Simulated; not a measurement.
# NaYC: what a guessed cell relaxes into, part 2 of 2

Where does this trial cell of NaYC go when cell and atoms are let free?

DFT PBE, scalar-relativistic, plane waves, PAW. Earlier steps stand in the parts before.

### 4 Relaxation on the finer mesh

The end of the coarse run is made exact in the group found at a tolerance of 0.06 Å and reduced to its primitive cell.

input.yaml

```yaml
crystal:
  lattice:
    - [4.9944529277, 0.0, 0.0]
    - [0.0, 4.9944529277, 0.0]
    - [0.0, 0.0, 4.2028485525]
  atoms:
    - { symbol: Na, position: [0.5, 0.5, 0.0] }
    - { symbol: "Y", position: [0.0, 0.0, 0.0] }
    - { symbol: C, position: [0.0, 0.0, 0.5] }
basis:
  ecutwfc: 420
kpoints:
  mp_grid: { grid: [10, 10, 12] }
hamiltonian:
  xc: pbe
scf:
  occupations: { method: gaussian, width: 0.1 }
output:
  forces: true
  stress: true
  eigenvalues: true
  write_density: true
  write_potential: true
  elf: true
  volumetric_format: npy
relax:
  adjacent_minimum: "off"
  f_tol: 0.01
  max_steps: 80
  cell: { stress_tol: 0.05 }
```

Run with:

```console
$ dft run input.yaml --threads 1 --pin off --max-ram 2048MiB --backend cpu --events-out ev --progress --plain --runs-dir out
```

What it wrote, cut to the lines that bear on the results:

```text
Warning: RAYON_NUM_THREADS=1 ignored (pool sized by the plan → 1); use --threads N
[...]
Pseudopotentials: kind: paw
Pseudopotential: Na, paw, valence charge 9, recommended cutoff 420 eV (normal), Na.paw
Pseudopotential: Y, paw, valence charge 11, recommended cutoff 420 eV (normal), Y.paw
Pseudopotential: C, paw, valence charge 4, recommended cutoff 420 eV (normal), C.paw
Functional definition: PBE
[...]
Crystal: 3 atoms, lattice volume = 104.838 Å³
Basis set: ecut = 420 eV, 2043 PW (Γ), exchange–correlation on 72×72×60 points (8 copies of the dense FFT grid, shifted against one another)
Bands: 16, of which v1, the nominal top of the filled ones, is band 12 counted from 1 (11 counted from 0)
Symmetry: 16 space group operations
Space group: P4/mmm (ITA 123), of the structure as read, at distance tolerance 4.7e-5 Å
k-points: 147 of 1200
[...]
        0.049021       0.000000       0.000000
        0.000000       0.049021       0.000000
        0.000000       0.000000       0.010047
  P = ⅓ Tr σ = 0.0360 GPa (0.360 kbar)
--- Band table (eV; the first three rows and the last of 147) ---
  k-point 0: bands = ["-50.5165", "-39.5789", "-22.4463", "-22.4463", "-22.4093", "-19.7786", "-19.7786", "-19.5579", "-6.1646", "0.8451", "2.8644", "2.8644", "3.6265", "4.4987", "5.0611", "5.7875"]
[...]
--- Relaxed structure (3 steps of the walk, 3 accepted, 1 SCFs on fresh bases) ---
  F+E_penalty+E_count = -5581.75445399 eV   max|allowed force component| = 2.104e-29 eV/Å   (the final SCF, on the basis selected at the relaxed cell)
  cell:  # Å, volume = 106.9115 Å³
    - [5.006349111032702, 3.0599416092472816e-34, 0.0]
    - [3.0599416092472816e-34, 5.006349111032702, 0.0]
    - [0.0, 0.0, 4.265620326764987]
  atoms:
    - { symbol: Na, position: [0.5, 0.5, 0.0] }
    - { symbol: Y, position: [1.0042025895753296e-37, 1.255253236969162e-38, 0.0] }
    - { symbol: C, position: [2.698794459483698e-37, -4.3933863293920674e-38, 0.49999999999999994] }
```

Run time: 56 s. Hardware: 1 thread of Intel Xeon Platinum 8259CL at 2.50GHz (Skylake/Cascade Lake), shared host; peak memory 0.6 GiB.

Relaxation path:

```
step  energy from step 1 (eV/cell)  largest force component (eV/Å)  pressure (GPa)  volume (Å³)
   1                        0.0000                          0.0000            1.06       104.84
   2                       -0.0137                          0.0000            0.18       106.46
   3                       -0.0139                          0.0000            0.03       106.91
   4                       -0.0146                          0.0000            0.04       106.91
```

Step 1 is the start. Step 4 repeats the geometry before it on a plane-wave basis chosen anew for that cell, so its energy need not be comparable with the rows above.

|  | before | after | change |
| --- | --- | --- | --- |
| a (Å) | 4.994 | 5.006 | +0.2 % |
| b (Å) | 4.994 | 5.006 | +0.2 % |
| c (Å) | 4.203 | 4.266 | +1.5 % |
| volume (Å³/atom) | 34.95 | 35.64 | +2.0 % |
| shortest distance (Å) | 2.101 | 2.133 | +1.5 % |
| space group (0.01 Å) | P4/mmm | P4/mmm | same |

The run keeps the 16 symmetry operations of the start, so it could not have lowered the symmetry.

Density in a lattice plane of the grid's cell (edges 5.01 and 4.27 Å, at 0.000 of the third edge), which holds Y and C.

Ten even steps from ' ' (0.02 e/Å³) to '@' (3.61 e/Å³):
```
@@@@@@**::..                          ..::**@@@@
@@%%**==..                              ..==**%%
++++--::..                              ..::--++
::::....                                  ....::
......                                      ....
::::....                                  ....::
==--::....                              ....::--
====--::..                              ..::--==
====--::..                              ..::--==
====--::..                              ..::--==
==--::....                              ....::--
::::....                                  ....::
......                                      ....
::::....                                  ....::
++++--::..                              ..::--++
@@%%**==..                              ..==**%%
@@@@@@**::..                          ..::**@@@@
%%@@@@**--..                          ..--**@@@@
```
Columns run along the first of these edges and rows up along the second, over one cell in 24 and 18 even steps from the bottom left corner. Atoms in the plane (fractional): Y at (0.00, 0.00), C at (0.00, 0.50).

ELF in the same plane.

Values, 10 rows by 12 columns:
```
0.77 0.83 0.62 0.11 0.11 0.42 0.59 0.42 0.11 0.11 0.62 0.83
0.61 0.49 0.20 0.09 0.15 0.28 0.36 0.28 0.15 0.09 0.20 0.49
0.57 0.54 0.45 0.34 0.23 0.17 0.17 0.17 0.23 0.34 0.45 0.54
0.62 0.78 0.79 0.62 0.33 0.13 0.08 0.13 0.33 0.62 0.79 0.78
0.03 0.58 0.82 0.67 0.37 0.12 0.06 0.12 0.37 0.67 0.82 0.58
0.62 0.78 0.79 0.62 0.33 0.13 0.08 0.13 0.33 0.62 0.79 0.78
0.57 0.54 0.45 0.34 0.23 0.17 0.17 0.17 0.23 0.34 0.45 0.54
0.61 0.49 0.20 0.09 0.15 0.28 0.36 0.28 0.15 0.09 0.20 0.49
0.77 0.83 0.62 0.11 0.11 0.42 0.59 0.42 0.11 0.11 0.62 0.83
0.33 0.78 0.79 0.19 0.11 0.48 0.70 0.48 0.11 0.19 0.79 0.78
```
Columns run along the first of these edges and rows up along the second, over one cell in 12 and 10 even steps from the bottom left corner. Atoms in the plane (fractional): Y at (0.00, 0.00), C at (0.00, 0.50).

Both are smooth fields of the valence electrons: close to the nuclei they are not physical.

The highest ELF values outside the cores: 0.83 beside C, off the lines to its neighbours, 0.8 Å from C; 0.70 between the atoms, 2.5 Å from Na.

### 5 The same system, input altered

input.yaml

```yaml
crystal:
  lattice:
    - [2.6492448, 0.0, 0.0]
    - [0.0, 2.6492448, 0.0]
    - [0.0, 0.0, 2.25726817]
  atoms:
    - { symbol: Na, position: [0.5, 0.5, 0.0] }
    - { symbol: "Y", position: [0.0, 0.0, 0.0] }
    - { symbol: C, position: [0.0, 0.0, 0.5] }
basis:
  ecutwfc: 420
kpoints:
  mp_grid: { grid: [10, 10, 12] }
hamiltonian:
  xc: pbe
scf:
  occupations: { method: gaussian, width: 0.1 }
  max_iter: 100
output:
  forces: true
  eigenvalues: true
  stress: true
```

Run with:

```console
$ dft run input.yaml --threads 1 --pin off --max-ram 2048MiB --backend cpu --events-out ev --progress --plain --runs-dir out
```

What it wrote, cut to the lines that bear on the results:

```text
Warning: RAYON_NUM_THREADS=1 ignored (pool sized by the plan → 1); use --threads N
[...]
[... 5 set-up lines as earlier in the session ...]
[...]
Crystal: 3 atoms, lattice volume = 15.843 Å³
Basis set: ecut = 420 eV, 315 PW (Γ), exchange–correlation on 36×36×32 points (8 copies of the dense FFT grid, shifted against one another)
Bands: 16, of which v1, the nominal top of the filled ones, is band 12 counted from 1 (11 counted from 0)
[... 1 set-up line as earlier in the session ...]
Space group: P4/mmm (ITA 123), of the structure as read, at distance tolerance 2.5e-5 Å
k-points: 147 of 1200
[...]
SCF iter  10: F=-5505.898392 eV  HF=-5505.898392 eV  |F-HF|=8.17e-10  |Δ(HF+E_count)|=   2.09e-7  Δρ=4.18e-6  dr2=1.43e-9  ethr=4.17e-10  ⟨swp⟩=10.6  Hψ=17531  notcnv=0
[...]
SCF converged after 10 iterations
Free energy (F): -5505.898392 eV
[...]
E sigma→0 (E₀):  -5505.896925 eV
Entropy (-TS):   -0.002933 eV (-0.978 meV/atom)
Fermi energy:    34.083244 eV
[...]
--- Forces (eV/Å), atoms counted from 1 ---
  atom   1  Na    -0.00000000    -0.00000000     0.00000000
  atom   2  Y     -0.00000000    -0.00000000     0.00000000
  atom   3  C     -0.00000000    -0.00000000     0.00000000
[...]
--- Stress (GPa, compression-positive) ---
      580.034875       0.000000       0.000000
        0.000000     580.034875       0.000000
        0.000000       0.000000    3120.472181
  P = ⅓ Tr σ = 1426.8473 GPa (14268.473 kbar)
--- Band table (eV; the first three rows and the last of 147) ---
  k-point 0: bands = ["-25.4925", "-13.6586", "0.2799", "1.2739", "1.2739", "4.5482", "9.4200", "9.4200", "25.7163", "25.8136", "28.8400", "35.4836", "35.4836", "36.4288", "39.2947", "39.2947"]
[...]
```

It took 5.2 s on 1 thread of Intel Xeon Platinum 8259CL at 2.50GHz (Skylake/Cascade Lake), shared host; peak memory 0.38 GiB.

### 6 Can this result be trusted?

The run converged and reported no error. It gives a pressure of 1427 GPa, far from the sound run.

A unit slip has squeezed all distances to about half. The shortest distance in the input is 1.13 Å, between atoms 2 (Y) and 3 (C).

What to do: remove the wrong conversion.

| run | ending | energy change | pressure (GPa) | gap (eV) | force (eV/Å) | cycles | time |
| --- | --- | --- | --- | --- | --- | --- | --- |
| step 4 | converged | 0 | 0.0 | 0.00 | 0.00 | - | 56 s |
| altered | converged | +25.29 eV/atom | 1426.8 | 0.00 | 0.00 | 10 | 5.2 s |

Changing the structure moves the energy by +25.29 eV/atom, and the pressure goes from 0.0 to 1426.8 GPa.

### 7 Outcome

This closing draws on all 2 parts. Changes of volume or cell count from the first structure of part 1.

| quantity | value |
| --- | --- |
| symmetry at the end (tolerance 0.05 Å) | space group P4/mmm (No. 123) |
| conventional cell | a = 5.006 Å, b = 5.006 Å, c = 4.266 Å, α = 90.00°, β = 90.00°, γ = 90.00° |
| volume | 35.64 Å³/atom |
| energy over the elements | +1.43 eV/atom |
| gap on the mesh | none (metal) |

In words: The space group P4/mmm (No. 123) is kept, and the volume per atom grows by 180.7 % from the first guess. With a positive formation energy it can't be a ground state. No finished test with a distortion of lower symmetry is shown, so the end may be a saddle point.
